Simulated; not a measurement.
**triplet C6H4F2 at 4 levels**

We compute a comparison of 4 runs (U-r2SCAN/6-31G*, UPBE0/6-31G*, USVWN5/6-31G*, UCCSD/6-31G*) of triplet C6H4F2. 

The calculation is run with an electronic-structure code.

33 further runs of the same task are left out: 33 set aside as unsound or not needed. Runs told in other sessions of the task aren't counted.

## Step 1: The molecule

C6H4F2: 12 atoms, total charge 0, spin state triplet. As SMILES of the parent species, `Fc1cccc(F)c1`. Geometry: relaxed at PBE0-D4/def2-TZVP. That shape belongs to the parent species and isn't relaxed for this state.

Bond lengths: F1–C2 1.336 Å, C2–C3 1.382 Å, C3–C4 1.387 Å, C4–C5 1.387 Å, C5–C6 1.382 Å, C6–F7 1.336 Å, C2–C8 1.381 Å, C6–C8 1.381 Å, C3–H9 1.082 Å, C4–H10 1.083 Å, C5–H11 1.082 Å, C8–H12 1.082 Å. Some angles: F1–C2–C3 119.1°, F1–C2–C8 118.3°, C3–C2–C8 122.6°, C2–C3–C4 118.2°, C3–C4–C5 121.1°, C4–C5–C6 118.2°, C5–C6–F7 119.1°, C5–C6–C8 122.6°, F7–C6–C8 118.3°, C2–C8–C6 117.2°.

## Step 2: The energy at U-r2SCAN/6-31G(d) (spherical functions) (run 1)

File run.yaml:

```yaml
crystal:
  periodic: [false, false, false]
  atoms:
    - {symbol: F, position_ang: [0.619220, -1.614780, 2.055810]}
    - {symbol: C, position_ang: [0.322940, -0.807060, 1.033310]}
    - {symbol: C, position_ang: [1.302290, 0.029170, 0.533120]}
    - {symbol: C, position_ang: [0.976280, 0.860160, -0.528010]}
    - {symbol: C, position_ang: [-0.297180, 0.856390, -1.076710]}
    - {symbol: C, position_ang: [-1.238430, 0.000440, -0.538180]}
    - {symbol: F, position_ang: [-2.470910, -0.016650, -1.054340]}
    - {symbol: C, position_ang: [-0.958450, -0.844460, 0.518360]}
    - {symbol: H, position_ang: [2.291500, 0.021050, 0.971580]}
    - {symbol: H, position_ang: [1.729470, 1.523770, -0.935360]}
    - {symbol: H, position_ang: [-0.566230, 1.499010, -1.904650]}
    - {symbol: H, position_ang: [-1.710490, -1.507050, 0.925080]}
basis:
  gaussian:
    orbitals: 6-31G_st_-spherical.json
magnetization:
  spin_polarized: true
  initial_magnetization: 2
hamiltonian:
  xc: r2scan
accuracy: high
output: {orbitals: {seedname: orbitals}}
```

The basis set 6-31G* is read from a file made from the Basis Set Exchange's data (not shown).

Command:

```sh
$ dft run run.yaml --threads 1 --pin off --max-ram 3480MiB --events-out events.jsonl --progress --plain --runs-dir runs
```

Standard output:

```text
Warning: RAYON_NUM_THREADS=1 ignored (pool sized by the plan → 1); use --threads N
Functional definition: r2SCAN
  name "r2SCAN"
  parameter k0 = 0.174
  parameter k1 = 0.065
  parameter a1 = 4.9479
  exchange = r2scan_x(k0 = k0, k1 = k1, a1 = a1)
  correlation = r2scan_c
2915 factors; integrals over basis functions are off by at most 1.2e-8 eV
mean field evaluation 1: about -11701.9841 eV, gradient 3.9e1 eV
mean field evaluation 2: about -11689.5155 eV, gradient 6.1e1 eV
mean field evaluation 4: about -11709.3036 eV, gradient 1.0e1 eV
mean field evaluation 8: about -11709.9675 eV, gradient 1.2e0 eV
mean field evaluation 16: about -11709.9676 eV, gradient 3.3e-3 eV
mean field evaluation 32: about -11709.9676 eV, gradient 4.0e-6 eV
mean field evaluation 64: about -11710.0341 eV, gradient 1.9e-2 eV
mean field evaluation 96: about -11709.5512 eV, gradient 2.4e0 eV
mean field -11710.03408724 eV, -430.3358153601 hartree, gradient 4.9e-8 eV, S^2 2.060179; 10 other end points of the search recorded, 0 dependent functions left out
reference -11710.03408825 eV, -430.3358153969 hartree; 30, 28 occupied and 90, 92 virtual orbitals, 2915 factors
Total energy: -11710.03408825 eV, -430.3358153969 hartree
```

Wall time 2.8 min (1 thread of Arm Neoverse V2, shared host); peak memory 0.71 GiB.

## Step 3: A single-point energy at UPBE0/6-31G(d) (spherical functions) (run 2)

File molecule.yaml:

```yaml
crystal:
  periodic: [false, false, false]
  atoms:
    - symbol: F
      position_ang: [0.619220, -1.614780, 2.055810]
    - symbol: C
      position_ang: [0.322940, -0.807060, 1.033310]
    - symbol: C
      position_ang: [1.302290, 0.029170, 0.533120]
    - symbol: C
      position_ang: [0.976280, 0.860160, -0.528010]
    - symbol: C
      position_ang: [-0.297180, 0.856390, -1.076710]
    - symbol: C
      position_ang: [-1.238430, 0.000440, -0.538180]
    - symbol: F
      position_ang: [-2.470910, -0.016650, -1.054340]
    - symbol: C
      position_ang: [-0.958450, -0.844460, 0.518360]
    - symbol: H
      position_ang: [2.291500, 0.021050, 0.971580]
    - symbol: H
      position_ang: [1.729470, 1.523770, -0.935360]
    - symbol: H
      position_ang: [-0.566230, 1.499010, -1.904650]
    - symbol: H
      position_ang: [-1.710490, -1.507050, 0.925080]
basis:
  gaussian:
    orbitals: 6-31G_st_-spherical.json
magnetization:
  spin_polarized: true
  initial_magnetization: 2
hamiltonian:
  xc: {name: PBE0}
accuracy: high
output: {orbitals: {seedname: orbitals}}
```

The basis set 6-31G* is read from a file made from the Basis Set Exchange's data (not shown).

Command:

```sh
$ dft run molecule.yaml --threads 1 --pin off --max-ram 3480MiB --events-out events.jsonl --progress --plain --runs-dir runs
```

Standard output:

```text
Warning: RAYON_NUM_THREADS=1 ignored (pool sized by the plan → 1); use --threads N
Functional definition: PBE0
  name "PBE0"
  parameter a = 0.25
  parameter kappa = 0.804
  parameter beta = 0.06672455060314922
  exchange = (1 - a)*pbe_x(kappa = kappa, mu = beta*pi^2/3) + a*exact_x
  correlation = pbe_c(beta = beta)
2915 factors; integrals over basis functions are off by at most 1.2e-8 eV
mean field evaluation 1: about -11697.0531 eV, gradient 3.4e1 eV
mean field evaluation 2: about -11692.8858 eV, gradient 4.4e1 eV
mean field evaluation 4: about -11702.5548 eV, gradient 2.9e0 eV
mean field evaluation 8: about -11702.9726 eV, gradient 8.8e-1 eV
mean field evaluation 16: about -11702.9771 eV, gradient 1.0e-2 eV
mean field evaluation 32: about -11703.2230 eV, gradient 3.7e-1 eV
mean field -11703.32690010 eV, -430.0893307788 hartree, gradient 6.4e-8 eV, S^2 2.055882; 4 other end points of the search recorded, 0 dependent functions left out
reference -11703.32690179 eV, -430.0893308408 hartree; 30, 28 occupied and 90, 92 virtual orbitals, 2915 factors
Total energy: -11703.32690179 eV, -430.0893308408 hartree
```

Wall time 48 s (1 thread of Arm Neoverse V2, shared host); peak memory 0.74 GiB.

## Step 4: The energy at USVWN5/6-31G(d) (spherical functions) (run 3)

File job.yaml:

```yaml
basis:
  gaussian: {orbitals: 6-31G_st_-spherical.json}
crystal:
  periodic: [false, false, false]
  atoms:
    - {symbol: F, position_ang: [0.619220, -1.614780, 2.055810]}
    - {symbol: C, position_ang: [0.322940, -0.807060, 1.033310]}
    - {symbol: C, position_ang: [1.302290, 0.029170, 0.533120]}
    - {symbol: C, position_ang: [0.976280, 0.860160, -0.528010]}
    - {symbol: C, position_ang: [-0.297180, 0.856390, -1.076710]}
    - {symbol: C, position_ang: [-1.238430, 0.000440, -0.538180]}
    - {symbol: F, position_ang: [-2.470910, -0.016650, -1.054340]}
    - {symbol: C, position_ang: [-0.958450, -0.844460, 0.518360]}
    - {symbol: H, position_ang: [2.291500, 0.021050, 0.971580]}
    - {symbol: H, position_ang: [1.729470, 1.523770, -0.935360]}
    - {symbol: H, position_ang: [-0.566230, 1.499010, -1.904650]}
    - {symbol: H, position_ang: [-1.710490, -1.507050, 0.925080]}
hamiltonian: {xc: {name: SVWN5}}
output: {orbitals: {seedname: orbitals}}
magnetization: {spin_polarized: true, initial_magnetization: 2}
accuracy: high
```

The basis set 6-31G* is read from a file made from the Basis Set Exchange's data (not shown).

Command:

```sh
$ dft run job.yaml --threads 1 --pin off --max-ram 3480MiB --events-out events.jsonl --progress --plain --runs-dir runs
```

Standard output:

```text
Warning: RAYON_NUM_THREADS=1 ignored (pool sized by the plan → 1); use --threads N
Functional definition: SVWN5
  name "SVWN5"
  exchange = slater_x
  correlation = vwn5_c
2915 factors; integrals over basis functions are off by at most 1.2e-8 eV
mean field evaluation 1: about -11612.3293 eV, gradient 4.7e1 eV
mean field evaluation 2: about -11589.4598 eV, gradient 8.1e1 eV
mean field evaluation 4: about -11620.3421 eV, gradient 2.2e1 eV
mean field evaluation 8: about -11622.4970 eV, gradient 1.2e1 eV
mean field evaluation 16: about -11623.5585 eV, gradient 3.0e-1 eV
mean field evaluation 32: about -11620.0103 eV, gradient 1.0e1 eV
mean field evaluation 64: about -11623.5593 eV, gradient 8.6e-1 eV
mean field -11623.59166851 eV, -427.1591150645 hartree, gradient 7.0e-8 eV, S^2 2.005899; 8 other end points of the search recorded, 0 dependent functions left out
reference -11623.59167073 eV, -427.1591151457 hartree; 30, 28 occupied and 90, 92 virtual orbitals, 2915 factors
Total energy: -11623.59167073 eV, -427.1591151457 hartree
```

Run time: 27 s. Hardware: 1 thread of Arm Neoverse V2, shared host; peak memory 0.49 GiB.

## Step 5: A single-point energy at UCCSD/6-31G(d) (spherical functions) (run 4)

job.yaml: that of step 4 with these lines changed.

```diff
@@ -1,3 +1 @@
-basis:
-  gaussian: {orbitals: 6-31G_st_-spherical.json}
 crystal:
@@ -17,5 +15,7 @@
     - {symbol: H, position_ang: [-1.710490, -1.507050, 0.925080]}
-hamiltonian: {xc: {name: SVWN5}}
-output: {orbitals: {seedname: orbitals}}
+basis:
+  gaussian: {orbitals: 6-31G_st_-spherical.json}
 magnetization: {spin_polarized: true, initial_magnetization: 2}
+correlation: {method: ccsd, frozen_orbitals: {C: 1, F: 1, H: 0}}
 accuracy: high
+scf: {omitted_lower_state_checks: [cluster_reference, increment]}
```

The basis set 6-31G* is read from a file made from the Basis Set Exchange's data (not shown).

Command:

```sh
$ dft run job.yaml --threads 1 --pin off --max-ram 3480MiB --events-out events.jsonl --progress --plain --runs-dir runs
```

Standard output:

```text
Warning: RAYON_NUM_THREADS=1 ignored (pool sized by the plan → 1); use --threads N
[... 14 lines left out ...]
8 core orbitals not correlated: weight in the atoms' cores, before any rotation towards them, 1.000 or more for the frozen orbitals, at most 0.000 for the correlated occupied ones
[... 40 lines left out ...]
Total energy: -11683.10134336 eV, -429.3460552781 hartree
Checks for a lower state left out: cluster_reference, increment
```

Run time: 11 min. Hardware: 1 thread of Arm Neoverse V2, shared host; peak memory 2.9 GiB.

## Step 6: All runs side by side

```
run                                  level  frozen core orbitals  energy (Eh)  HOMO energy (eV)   ⟨S²⟩  wall time
  1  U-r2SCAN/6-31G* (spherical functions)                     –  -430.335815             -2.06  2.060    2.8 min
  2     UPBE0/6-31G* (spherical functions)                     –  -430.089331             -2.85  2.056       48 s
  3    USVWN5/6-31G* (spherical functions)                     –  -427.159115             -1.56  2.006       27 s
  4     UCCSD/6-31G* (spherical functions)                     8  -429.346055                 –  2.334     11 min
```

## Step 7: What came out

```
                                          quantity          value
                               run 4: total energy  -429.34606 Eh
run 4: correlation energy (8 core orbitals frozen)    -1074.1 mEh
          run 4: ⟨S²⟩ of the reference determinant          2.334
                              run 4: T1 diagnostic          0.028
```

In words: Totals of different functionals can't be ranked against each other. Spin contamination of the reference: run 4 ⟨S²⟩ = 2.33. All runs together took 15 min, the longest 11 min.
